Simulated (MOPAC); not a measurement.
# ZnF (SMILES [F][Zn]): PM6-D3H4 (COSMO hexane)

Aim: the energy change on altering one bond length of ZnF at PM6-D3H4 (COSMO hexane), from 2 runs. 

Program for the calculation: MOPAC 23.2.5.

4 further runs of the same task are left out: 1 that didn't finish, 3 set aside as unsound or not needed.

## Step 1: The structure to begin with

ZnF has 2 atoms, charge 0, and is taken as a doublet. As SMILES, `[F][Zn]`. Geometry: a GFN2-xTB relaxation, a rough one for these elements and not checked as a minimum.

Bond lengths: F1–Zn2 1.804 Å.

## Step 2: Energy and forces at PM6-D3H4 (COSMO hexane)

File run.py:

```python
from ase.calculators.mopac import MOPAC
from ase import Atoms

atoms = Atoms(
    ['F', 'Zn'],
    positions=[
        [-0.768770, 0.251010, -0.400020],
        [0.768770, -0.251010, 0.400020],
    ],
)
calc = MOPAC(label="job", method="PM6-D3H4", task="1SCF GRADIENTS PRECISE OPEN(1,1) RHF EPS=1.88 AUX(PRECISION=9) THREADS=1 DOUBLET", charge=0)
atoms.calc = calc
energy = atoms.get_potential_energy()
print(f"heat of formation: {energy:.6f} eV")
print("forces (eV/A):")
for sym, f in zip(atoms.get_chemical_symbols(), atoms.get_forces()):
    print(f"{sym:2s} {f[0]:10.5f} {f[1]:10.5f} {f[2]:10.5f}")
print("dipole (e A):", atoms.get_dipole_moment().round(4))
print("heat of formation (kcal/mol): %.4f" % (calc.get_final_heat_of_formation() / 0.0433641153))
```

Launch:

```sh
$ export ASE_MOPAC_COMMAND="mopac PREFIX.mop > /dev/null 2>&1"
$ python run.py
```

Output:

```text
heat of formation: -1.096634 eV
forces (eV/A):
F     1.06599   -0.34805    0.55475
Zn   -1.06599    0.34805   -0.55475
dipole (e A): [ 0.6175 -0.2017  0.3223]
heat of formation (kcal/mol): -25.2890
```

The calculator wrote job.mop:

```
PM6-D3H4 1SCF GRADIENTS PRECISE OPEN(1,1) RHF EPS=1.88 AUX(PRECISION=9) THREADS=1 DOUBLET DISP RELSCF=0.0001 
Title: ASE calculation

 F  -0.76877 1 0.25101 1 -0.40002 1
 Zn 0.76877 1 -0.25101 1 0.40002 1
```

It took 0.14 s on 1 thread of Arm Neoverse V2, shared host.

## Step 3: The distorted shape

File job.py:

```python
from ase.calculators.mopac import MOPAC
from ase import Atoms

molecule = Atoms(
    ['F', 'Zn'],
    positions=[
        [-0.614995, 0.200801, -0.320005],
        [0.768770, -0.251010, 0.400020],
    ],
)
pm = MOPAC(label="job", method="PM6-D3H4", task="1SCF GRADIENTS RHF EPS=1.88 PRECISE AUX(PRECISION=9) THREADS=1 DOUBLET", charge=0)
molecule.calc = pm
e = molecule.get_potential_energy()
print(f"heat of formation: {e:.6f} eV")
print("forces (eV/A):")
for sym, f in zip(molecule.get_chemical_symbols(), molecule.get_forces()):
    print(f"{sym:2s} {f[0]:10.5f} {f[1]:10.5f} {f[2]:10.5f}")
print("dipole (e A):", molecule.get_dipole_moment().round(4))
```

Launch:

```sh
$ export ASE_MOPAC_COMMAND="mopac PREFIX.mop > /dev/null 2>&1"
$ python job.py
```

Output:

```text
heat of formation: -0.988333 eV
forces (eV/A):
F    -2.36779    0.77329   -1.23194
Zn    2.36779   -0.77329    1.23194
dipole (e A): [ 0.5144 -0.1678  0.2667]
```

The calculator wrote job.mop:

```
PM6-D3H4 1SCF GRADIENTS RHF EPS=1.88 PRECISE AUX(PRECISION=9) THREADS=1 DOUBLET DISP RELSCF=0.0001 
Title: ASE calculation

 F  -0.614995 1 0.200801 1 -0.320005 1
 Zn 0.76877 1 -0.25101 1 0.40002 1
```

It took 0.14 s on 1 thread of Arm Neoverse V2, shared host.

## Step 4: Outcome

Level: PM6-D3H4 (COSMO hexane).

| quantity | value |
| --- | --- |
| first shape: total energy | -18.33054 Eh |
| first shape: dipole moment | 3.48 D |
| first shape: heat of formation at this unrelaxed shape | -25.3 kcal/mol |
| first shape: largest force on an atom | 1.251 eV/Å |
| distorted shape: total energy | -18.32656 Eh |
| distorted shape: dipole moment | 2.90 D |
| distorted shape: heat of formation at this unrelaxed shape | -22.8 kcal/mol |
| distorted shape: largest force on an atom | 2.779 eV/Å |
| energy change with the F1–Zn2 bond shortened from 1.804 to 1.624 Å | 0.108 eV |

**Reading.** With the F1–Zn2 bond shortened from 1.804 to 1.624 Å the energy rises by 0.11 eV (10.4 kJ/mol). The first shape isn't relaxed at this level, so the change isn't measured from a minimum. The largest force (first shape) is 1.25 eV/Å: the shape isn't a stationary point for this species at this level.
